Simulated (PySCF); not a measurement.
# C₂H₄AlBrClN: NMR shifts at several levels of theory

Aim: compute the NMR shifts of C₂H₄AlBrClN (`CC#[N+][Al@@H-]([Cl])[Br]`) at several levels, and see how far they spread and what each costs.

Programs: PySCF 2.14.0, with density-fitted response routines of our own. Each step states its level of theory. These are calculated values for one molecule in the gas phase, unless marked as measured. Atoms are numbered from 0 throughout.

### Step 1. The molecule as given

10 atoms, charge 0, multiplicity 1; geometry from: GFN2-xTB. The atoms were then displaced at random by about 0.01 Å, so the start is not that level's minimum.

Bonds of the start (Å): C0–C1 1.40, C1–N2 1.14, N2–Al3 2.06, Al3–Cl4 2.02, Al3–Br5 2.27, C0–H6 1.12, C0–H7 1.07, C0–H8 1.10, Al3–H9 1.53.

### Step 2. Relaxing the molecule at PBE0-D3(BJ)/def2-SVP

The job: settings as JSON, then the geometry in Å.

```
{"job": {"xc": "PBE0", "basis": "def2-SVP", "d3": "d3bj", "grid": 1, "shake": 0.01, "kind": "geom"}, "charge": 0, "multiplicity": 1}
C     -1.783010     0.504460     1.088860
C     -0.754440     0.254980     0.174120
N      0.081450     0.027990    -0.567860
Al     1.929550    -0.580290    -1.253920
Cl     2.771780     1.168310    -1.804500
Br     2.513120    -1.610700     0.682650
H     -2.352060     1.407040     0.762010
H     -2.454370    -0.326510     1.123240
H     -1.383780     0.712340     2.094490
H      1.482200    -1.578560    -2.320140
```

Launch:

```
$ OMP_NUM_THREADS=1 python probes_run.py task.json out
```

This one command runs all jobs of the session in turn.

The log of the run:

```text
step   0  E = -3408.95302028  max force = 0.035124
step   1  E = -3408.96242802  max force = 0.005100
step   2  E = -3408.96292574  max force = 0.002192
step   3  E = -3408.96302187  max force = 0.005733
step   4  E = -3408.96318241  max force = 0.001458
step   5  E = -3408.96318900  max force = 0.000847
step   6  E = -3408.96316692  max force = 0.000779
step   7  E = -3408.96318919  max force = 0.000542
step   8  E = -3408.96319354  max force = 0.000523
step   9  E = -3408.96320316  max force = 0.000487
step  10  E = -3408.96319470  max force = 0.000625
step  11  E = -3408.96319548  max force = 0.000589
step  12  E = -3408.96319532  max force = 0.000584
step  13  E = -3408.96319522  max force = 0.000582
step  14  E = -3408.96319516  max force = 0.000580
step  15  E = -3408.96319513  max force = 0.000579
step  16  E = -3408.96319509  max force = 0.000580
step  17  E = -3408.96319505  max force = 0.000581
step  18  E = -3408.96319500  max force = 0.000580
step  19  E = -3408.96319496  max force = 0.000580
step  20  E = -3408.96319492  max force = 0.000579
step  21  E = -3408.96319487  max force = 0.000581
step  22  E = -3408.96319483  max force = 0.000581
step  23  E = -3408.96319478  max force = 0.000582
step  24  E = -3408.96319473  max force = 0.000582
step  25  E = -3408.96319468  max force = 0.000582
step  26  E = -3408.96319463  max force = 0.000582
step  27  E = -3408.96319458  max force = 0.000580
step  28  E = -3408.96319452  max force = 0.000585
step  29  E = -3408.96319447  max force = 0.000585
step  30  E = -3408.96319441  max force = 0.000586
step  31  E = -3408.96319436  max force = 0.000586
step  32  E = -3408.96319430  max force = 0.000586
step  33  E = -3408.96319424  max force = 0.000587
step  34  E = -3408.96319418  max force = 0.000585
step  35  E = -3408.96319412  max force = 0.000589
step  36  E = -3408.96319405  max force = 0.000590
step  37  E = -3408.96319399  max force = 0.000591
step  38  E = -3408.96319392  max force = 0.000591
step  39  E = -3408.96319386  max force = 0.000591
step  40  E = -3408.96319379  max force = 0.000592
step  41  E = -3408.96319372  max force = 0.000591
step  42  E = -3408.96319365  max force = 0.000594
step  43  E = -3408.96319357  max force = 0.000595
step  44  E = -3408.96319350  max force = 0.000596
step  45  E = -3408.96319342  max force = 0.000595
optimisation not converged
```

Wall time 5.2 min (1 thread of Arm Neoverse V2, shared host); peak memory 0.54 GiB.

Along the way: (not every step is listed)

| step | energy from step 0 (eV) | largest force component (eV/Å) |
| --- | --- | --- |
| 0 | 0.0000 | 1.8061 |
| 1 | -0.2560 | 0.2623 |
| 2 | -0.2695 | 0.1127 |
| 3 | -0.2722 | 0.2948 |
| 4 | -0.2765 | 0.0750 |
| 5 | -0.2767 | 0.0436 |
| 6 | -0.2761 | 0.0401 |
| 7 | -0.2767 | 0.0279 |
| 8 | -0.2768 | 0.0269 |
| 11 | -0.2769 | 0.0303 |
| 14 | -0.2769 | 0.0298 |
| 17 | -0.2769 | 0.0299 |
| 20 | -0.2769 | 0.0298 |
| 23 | -0.2769 | 0.0299 |
| 26 | -0.2769 | 0.0299 |
| 29 | -0.2769 | 0.0301 |
| 32 | -0.2768 | 0.0301 |
| 35 | -0.2768 | 0.0303 |
| 38 | -0.2768 | 0.0304 |
| 40 | -0.2768 | 0.0304 |
| 41 | -0.2768 | 0.0304 |
| 42 | -0.2768 | 0.0305 |
| 43 | -0.2768 | 0.0306 |
| 44 | -0.2768 | 0.0306 |
| 45 | -0.2768 | 0.0306 |

Close pairs (by a distance rule), those that changed most:

| bond | before (Å) | after (Å) | change (Å) |
| --- | --- | --- | --- |
| Al3–Cl4 | 2.017 | 2.129 | +0.111 |
| N2–Al3 | 2.063 | 2.006 | -0.057 |
| Al3–H9 | 1.528 | 1.578 | +0.050 |
| C0–C1 | 1.399 | 1.443 | +0.044 |
| C0–H7 | 1.069 | 1.099 | +0.030 |
| Al3–Br5 | 2.270 | 2.293 | +0.023 |
| C0–H6 | 1.116 | 1.099 | -0.017 |
| C1–N2 | 1.141 | 1.150 | +0.010 |

The next job starts from the end point, and lists it.

The optimisation stopped before it met its thresholds, so this geometry is not quite a stationary point, and what follows inherits that.

| at the end point | value |
| --- | --- |
| point group (found at 0.08 Å tolerance) | C1 |
| rotational constants (GHz, main isotopes) | 1.343, 0.946, 0.599 |
| dipole moment (D) | 9.44 |

### Step 3. Nuclear shieldings: HF/pcSseg-1

The job: settings as JSON, then the geometry in Å.

```
{"job": {"kind": "nmr", "xc": "HF", "basis": "pcSseg-1", "pop": false}, "charge": 0, "multiplicity": 1}
C     -1.724872     0.553504     1.275839
C     -0.679408     0.208786     0.343201
N      0.168612    -0.072046    -0.381692
Al     1.755915    -0.645742    -1.466643
Cl     2.490132     1.261734    -2.061890
Br     2.891687    -1.661097     0.247097
H     -2.188869     1.505438     0.981005
H     -2.487081    -0.238591     1.285016
H     -1.292400     0.654046     2.282154
H      1.148844    -1.577819    -2.585682
```

With the program's defaults for keys left out, this is: GIAO HF/pcSseg-1 NMR shielding, non-relativistic, gas phase.

The log of the run:

```text
final grid: 91608 points
cycle   1  E = -3406.0474148046  dE = -5.966e-01  |g| = 6.528e-01  |ddm| = 2.804e+00
cycle   2  E = -3406.1329375468  dE = -8.552e-02  |g| = 3.610e-01  |ddm| = 7.362e-01
cycle   3  E = -3406.1575720965  dE = -2.463e-02  |g| = 1.099e-01  |ddm| = 2.627e-01
cycle   4  E = -3406.1606011457  dE = -3.029e-03  |g| = 3.408e-02  |ddm| = 9.386e-02
cycle   5  E = -3406.1609382870  dE = -3.371e-04  |g| = 5.535e-03  |ddm| = 4.135e-02
cycle   6  E = -3406.1609529129  dE = -1.463e-05  |g| = 1.857e-03  |ddm| = 9.583e-03
cycle   7  E = -3406.1609542860  dE = -1.373e-06  |g| = 4.656e-04  |ddm| = 3.048e-03
cycle   8  E = -3406.1609543592  dE = -7.322e-08  |g| = 1.204e-04  |ddm| = 7.066e-04
cycle   9  E = -3406.1609543634  dE = -4.138e-09  |g| = 2.845e-05  |ddm| = 1.688e-04
cycle  10  E = -3406.1609543637  dE = -2.901e-10  |g| = 9.286e-06  |ddm| = 4.017e-05
converged SCF energy = -3406.1609543637

GIAO shielding tensors (ppm)
atom      isotropic    diamagn.    paramagn.     s11        s22        s33       span
  0 C      189.728     245.900     -56.172    182.930    183.421    202.832     19.902
  1 C       58.459     269.755    -211.296    -50.268    -48.699    274.342    324.610
  2 N       31.222     337.954    -306.732   -124.639   -114.678    332.982    457.621
  3 Al     485.774     789.784    -304.010    421.169    502.695    533.457    112.288
  4 Cl    1004.200    1148.650    -144.450    947.910    982.207   1082.484    134.573
  5 Br    2817.884    3126.731    -308.847   2677.553   2772.859   3003.240    325.687
  6 H       29.228      26.517       2.711     23.951     26.722     37.011     13.060
  7 H       29.235      26.645       2.590     24.082     26.724     36.898     12.817
  8 H       29.084      27.036       2.048     23.755     27.298     36.198     12.443
  9 H       27.935      28.324      -0.389     24.358     25.306     34.140      9.782
```

It took 9.7 s on 1 thread of Arm Neoverse V2, shared host; peak memory 0.94 GiB.

Shifts follow as δ = σ(reference) − σ, with reference shieldings (ppm) from runs at the same level and on the same kind of geometry: 1H TMS 31.69, 13C TMS 190.8, 15N NH3 265.7, 27Al AlH4- 516.2, 35Cl HCl 956, 79Br HBr 2633. The references are single molecules in the gas phase, so shifts against H2O, NH3, PH3, H3PO4 or CFCl3 are not on the usual liquid scales and can be off by tens of ppm. Shifts against hydride references such as AlH4− lie on their own scale. Atoms listed in one row are averaged.

| atoms | environment | σ (ppm) | δ (ppm) |
| --- | --- | --- | --- |
| C1 | nitrilium-type carbon | 58.5 | 132.4 |
| C0 | methyl carbon α to a nitrile | 189.7 | 1.1 |
| H9 | hydrogen on an aluminium bonded to Br, Cl, N | 27.93 | 3.75 |
| H6, H7, H8 | hydrogen on a methyl carbon α to a nitrile | 29.18 | 2.50 |
| N2 | donor nitrogen of a Lewis adduct | 31.2 | 234.5 |
| Al3 | aluminium bonded to Br, Cl, N, H | 485.8 | 30.5 |
| Cl4 | chlorine bonded to Al | 1004 | -48 |
| Br5 | bromine bonded to Al | 2818 | -185 |

### Step 4. NMR shieldings: LDA/pcSseg-1

Same as in step 3 but for these lines:

```diff
@@ -1,2 +1,2 @@
-{"job": {"kind": "nmr", "xc": "HF", "basis": "pcSseg-1", "pop": false}, "charge": 0, "multiplicity": 1}
+{"job": {"kind": "nmr", "xc": "LDA", "basis": "pcSseg-1", "pop": false}, "charge": 0, "multiplicity": 1}
 C     -1.724872     0.553504     1.275839
```

With the program's defaults for keys left out, this is: GIAO LDA/pcSseg-1 NMR shielding, non-relativistic, gas phase.

The log of the run:

```text
coarse grid: 45368 points
cycle   1  E = -3402.6892718659  dE = -8.099e-01  |g| = 1.000e+00  |ddm| = 3.034e+00
cycle   2  E = -3402.4792393476  dE =  2.100e-01  |g| = 1.205e+00  |ddm| = 1.253e+00
cycle   3  E = -3402.5974166110  dE = -1.182e-01  |g| = 8.974e-01  |ddm| = 1.145e+00
cycle   4  E = -3402.7626898230  dE = -1.653e-01  |g| = 1.796e-01  |ddm| = 5.318e-01
cycle   5  E = -3402.7695045233  dE = -6.815e-03  |g| = 5.212e-02  |ddm| = 1.984e-01
cycle   6  E = -3402.7701390322  dE = -6.345e-04  |g| = 7.328e-03  |ddm| = 5.577e-02
cycle   7  E = -3402.7701476960  dE = -8.664e-06  |g| = 3.374e-03  |ddm| = 1.029e-02
cycle   8  E = -3402.7701507608  dE = -3.065e-06  |g| = 5.385e-04  |ddm| = 3.873e-03
final grid: 91608 points
cycle   9  E = -3402.7700860340  dE =  2.590e-07  |g| = 1.296e-03  |ddm| = 1.629e-03
cycle  10  E = -3402.7700826576  dE =  3.376e-06  |g| = 4.164e-03  |ddm| = 3.189e-03
cycle  11  E = -3402.7700863761  dE = -3.718e-06  |g| = 4.277e-04  |ddm| = 2.304e-03
cycle  12  E = -3402.7700864212  dE = -4.510e-08  |g| = 3.706e-05  |ddm| = 4.155e-04
cycle  13  E = -3402.7700864214  dE = -2.638e-10  |g| = 5.720e-06  |ddm| = 3.761e-05
converged SCF energy = -3402.7700864214

GIAO shielding tensors (ppm)
atom      isotropic    diamagn.    paramagn.     s11        s22        s33       span
  0 C      181.889     251.869     -69.981    171.628    172.367    201.671     30.043
  1 C       52.465     268.779    -216.315    -46.858    -43.690    247.942    294.801
  2 N       23.743     336.241    -312.499   -132.430   -121.296    324.954    457.384
  3 Al     411.371     794.746    -383.375    336.893    436.666    460.553    123.660
  4 Cl     897.811    1148.478    -250.667    800.610    882.639   1010.182    209.572
  5 Br    2547.223    3124.536    -577.314   2283.097   2523.261   2835.310    552.214
  6 H       28.570      26.619       1.951     23.543     26.336     35.829     12.286
  7 H       28.583      26.758       1.825     23.675     26.330     35.745     12.070
  8 H       28.450      27.297       1.153     23.399     26.878     35.072     11.672
  9 H       26.170      27.405      -1.235     22.482     23.587     32.442      9.960
```

It took 15 s on 1 thread of Arm Neoverse V2, shared host; peak memory 0.75 GiB.

In short: δ C1 128.3, C0 -1.2, N2 248.2, Al3 60.5, H9 4.66, H6 2.29 ppm (means over like atoms).

### Step 5. NMR shieldings: PBE/pcSseg-1

Same as in step 4 but for these lines:

```diff
@@ -1,2 +1,2 @@
-{"job": {"kind": "nmr", "xc": "LDA", "basis": "pcSseg-1", "pop": false}, "charge": 0, "multiplicity": 1}
+{"job": {"kind": "nmr", "xc": "PBE", "basis": "pcSseg-1", "pop": false}, "charge": 0, "multiplicity": 1}
 C     -1.724872     0.553504     1.275839
```

Level: GIAO PBE/pcSseg-1 NMR shielding, non-relativistic, gas phase.

The log of the run:

```text
coarse grid: 45368 points
cycle   1  E = -3409.0462654902  dE = -7.946e-01  |g| = 9.315e-01  |ddm| = 3.025e+00
cycle   2  E = -3408.8370448300  dE =  2.092e-01  |g| = 1.178e+00  |ddm| = 1.234e+00
cycle   3  E = -3408.9716742327  dE = -1.346e-01  |g| = 8.368e-01  |ddm| = 1.096e+00
cycle   4  E = -3409.1173434352  dE = -1.457e-01  |g| = 1.582e-01  |ddm| = 5.028e-01
cycle   5  E = -3409.1228045267  dE = -5.461e-03  |g| = 4.470e-02  |ddm| = 1.830e-01
cycle   6  E = -3409.1232850900  dE = -4.806e-04  |g| = 6.563e-03  |ddm| = 4.906e-02
cycle   7  E = -3409.1232921386  dE = -7.049e-06  |g| = 2.880e-03  |ddm| = 9.439e-03
final grid: 91608 points
cycle   8  E = -3409.1232544072  dE =  4.894e-06  |g| = 5.541e-03  |ddm| = 8.716e-03
cycle   9  E = -3409.1232195988  dE =  3.481e-05  |g| = 1.386e-02  |ddm| = 1.436e-02
cycle  10  E = -3409.1232589437  dE = -3.934e-05  |g| = 3.530e-03  |ddm| = 9.038e-03
cycle  11  E = -3409.1232617343  dE = -2.791e-06  |g| = 1.465e-04  |ddm| = 2.747e-03
cycle  12  E = -3409.1232617392  dE = -4.934e-09  |g| = 3.295e-05  |ddm| = 1.373e-04
cycle  13  E = -3409.1232617396  dE = -3.070e-10  |g| = 2.617e-06  |ddm| = 3.866e-05
converged SCF energy = -3409.1232617396

GIAO shielding tensors (ppm)
atom      isotropic    diamagn.    paramagn.     s11        s22        s33       span
  0 C      179.159     250.321     -71.162    169.445    170.134    197.899     28.454
  1 C       57.493     268.785    -211.292    -41.096    -38.077    251.651    292.747
  2 N       29.740     336.515    -306.775   -122.802   -112.218    324.238    447.040
  3 Al     431.286     794.450    -363.163    360.181    456.757    476.921    116.740
  4 Cl     917.847    1148.854    -231.007    830.030    899.231   1024.279    194.249
  5 Br    2592.574    3125.340    -532.766   2353.807   2558.856   2865.060    511.253
  6 H       28.926      26.881       2.045     24.060     26.810     35.909     11.848
  7 H       28.938      27.022       1.915     24.192     26.802     35.819     11.627
  8 H       28.810      27.583       1.227     23.920     27.354     35.155     11.235
  9 H       26.837      27.994      -1.157     23.157     24.265     33.089      9.931
```

Run time: 18 s. Hardware: 1 thread of Arm Neoverse V2, shared host; peak memory 0.95 GiB.

Key values: δ C1 122.5, C0 0.9, N2 235.3, Al3 51.6, H9 4.36, H6 2.31 ppm (means over like atoms).

### Step 6. Nuclear shieldings: BLYP/pcSseg-1

Same as in step 5 but for these lines:

```diff
@@ -1,2 +1,2 @@
-{"job": {"kind": "nmr", "xc": "PBE", "basis": "pcSseg-1", "pop": false}, "charge": 0, "multiplicity": 1}
+{"job": {"kind": "nmr", "xc": "BLYP", "basis": "pcSseg-1", "pop": false}, "charge": 0, "multiplicity": 1}
 C     -1.724872     0.553504     1.275839
```

Level: GIAO BLYP/pcSseg-1 NMR shielding, non-relativistic, gas phase.

The log of the run:

```text
coarse grid: 45368 points
cycle   1  E = -3409.9006616504  dE = -7.857e-01  |g| = 9.615e-01  |ddm| = 3.024e+00
cycle   2  E = -3409.6435634566  dE =  2.571e-01  |g| = 1.284e+00  |ddm| = 1.343e+00
cycle   3  E = -3409.8302548995  dE = -1.867e-01  |g| = 8.580e-01  |ddm| = 1.172e+00
cycle   4  E = -3409.9822366841  dE = -1.520e-01  |g| = 1.666e-01  |ddm| = 5.181e-01
cycle   5  E = -3409.9882466995  dE = -6.010e-03  |g| = 5.010e-02  |ddm| = 1.960e-01
cycle   6  E = -3409.9888320547  dE = -5.854e-04  |g| = 6.931e-03  |ddm| = 5.332e-02
cycle   7  E = -3409.9888400799  dE = -8.025e-06  |g| = 3.040e-03  |ddm| = 9.982e-03
final grid: 91608 points
cycle   8  E = -3409.9887921847  dE =  4.731e-06  |g| = 5.527e-03  |ddm| = 9.173e-03
cycle   9  E = -3409.9887632349  dE =  2.895e-05  |g| = 1.280e-02  |ddm| = 1.455e-02
cycle  10  E = -3409.9887963917  dE = -3.316e-05  |g| = 3.862e-03  |ddm| = 8.982e-03
cycle  11  E = -3409.9887996633  dE = -3.272e-06  |g| = 1.770e-04  |ddm| = 2.726e-03
cycle  12  E = -3409.9887996701  dE = -6.755e-09  |g| = 3.716e-05  |ddm| = 1.562e-04
cycle  13  E = -3409.9887996705  dE = -4.006e-10  |g| = 3.278e-06  |ddm| = 4.543e-05
converged SCF energy = -3409.9887996705

GIAO shielding tensors (ppm)
atom      isotropic    diamagn.    paramagn.     s11        s22        s33       span
  0 C      174.821     249.708     -74.887    165.365    166.065    193.034     27.669
  1 C       53.865     268.830    -214.966    -46.165    -42.965    250.724    296.889
  2 N       25.647     336.280    -310.633   -128.792   -117.770    323.504    452.296
  3 Al     428.502     794.186    -365.684    355.800    455.967    473.737    117.937
  4 Cl     912.381    1149.240    -236.859    821.879    889.418   1025.847    203.968
  5 Br    2577.818    3125.609    -547.791   2331.120   2535.720   2866.614    535.494
  6 H       29.096      27.132       1.963     24.330     27.099     35.859     11.529
  7 H       29.106      27.280       1.826     24.462     27.087     35.770     11.307
  8 H       28.982      27.881       1.102     24.200     27.637     35.109     10.908
  9 H       27.144      28.338      -1.194     23.442     24.574     33.414      9.972
```

Wall time 18 s (1 thread of Arm Neoverse V2, shared host); peak memory 0.95 GiB.

This run: δ C1 121.5, C0 0.5, N2 236.9, Al3 51.6, H9 4.22, H6 2.30 ppm (means over like atoms).

### Step 7. NMR shieldings: BP86/pcSseg-1

Same as in step 6 but for these lines:

```diff
@@ -1,2 +1,2 @@
-{"job": {"kind": "nmr", "xc": "BLYP", "basis": "pcSseg-1", "pop": false}, "charge": 0, "multiplicity": 1}
+{"job": {"kind": "nmr", "xc": "BP86", "basis": "pcSseg-1", "pop": false}, "charge": 0, "multiplicity": 1}
 C     -1.724872     0.553504     1.275839
```

Level: GIAO BP86/pcSseg-1 NMR shielding, non-relativistic, gas phase.

The log of the run:

```text
coarse grid: 45368 points
cycle   1  E = -3410.2658119682  dE = -7.915e-01  |g| = 9.293e-01  |ddm| = 3.018e+00
cycle   2  E = -3410.0478862339  dE =  2.179e-01  |g| = 1.194e+00  |ddm| = 1.244e+00
cycle   3  E = -3410.1949579797  dE = -1.471e-01  |g| = 8.287e-01  |ddm| = 1.100e+00
cycle   4  E = -3410.3381161395  dE = -1.432e-01  |g| = 1.577e-01  |ddm| = 5.003e-01
cycle   5  E = -3410.3435476787  dE = -5.432e-03  |g| = 4.506e-02  |ddm| = 1.828e-01
cycle   6  E = -3410.3440296181  dE = -4.819e-04  |g| = 6.536e-03  |ddm| = 4.898e-02
cycle   7  E = -3410.3440365186  dE = -6.901e-06  |g| = 2.848e-03  |ddm| = 9.264e-03
final grid: 91608 points
cycle   8  E = -3410.3439950734  dE =  4.487e-06  |g| = 5.438e-03  |ddm| = 8.611e-03
cycle   9  E = -3410.3439621779  dE =  3.290e-05  |g| = 1.346e-02  |ddm| = 1.400e-02
cycle  10  E = -3410.3439992826  dE = -3.710e-05  |g| = 3.473e-03  |ddm| = 8.821e-03
cycle  11  E = -3410.3440020298  dE = -2.747e-06  |g| = 1.498e-04  |ddm| = 2.662e-03
cycle  12  E = -3410.3440020560  dE = -2.620e-08  |g| = 3.312e-05  |ddm| = 1.335e-04
cycle  13  E = -3410.3440020563  dE = -3.147e-10  |g| = 2.661e-06  |ddm| = 3.869e-05
converged SCF energy = -3410.3440020563

GIAO shielding tensors (ppm)
atom      isotropic    diamagn.    paramagn.     s11        s22        s33       span
  0 C      178.389     250.496     -72.107    168.763    169.444    196.961     28.199
  1 C       57.209     269.128    -211.918    -41.471    -38.422    251.520    292.991
  2 N       30.256     336.461    -306.205   -122.037   -111.441    324.246    446.283
  3 Al     431.880     794.360    -362.480    360.601    457.196    477.842    117.241
  4 Cl     919.901    1148.956    -229.055    832.862    901.276   1025.566    192.703
  5 Br    2596.458    3125.504    -529.047   2359.673   2561.837   2867.863    508.191
  6 H       28.977      26.929       2.048     24.129     26.871     35.931     11.802
  7 H       28.988      27.074       1.914     24.258     26.862     35.843     11.585
  8 H       28.858      27.630       1.228     23.982     27.413     35.179     11.197
  9 H       26.920      28.088      -1.168     23.249     24.357     33.153      9.904
```

It took 18 s on 1 thread of Arm Neoverse V2, shared host; peak memory 0.77 GiB.

This run: δ C1 122.5, C0 1.4, N2 232.8, Al3 49.9, H9 4.35, H6 2.32 ppm (means over like atoms).

(Continued in part 2 of 2.)
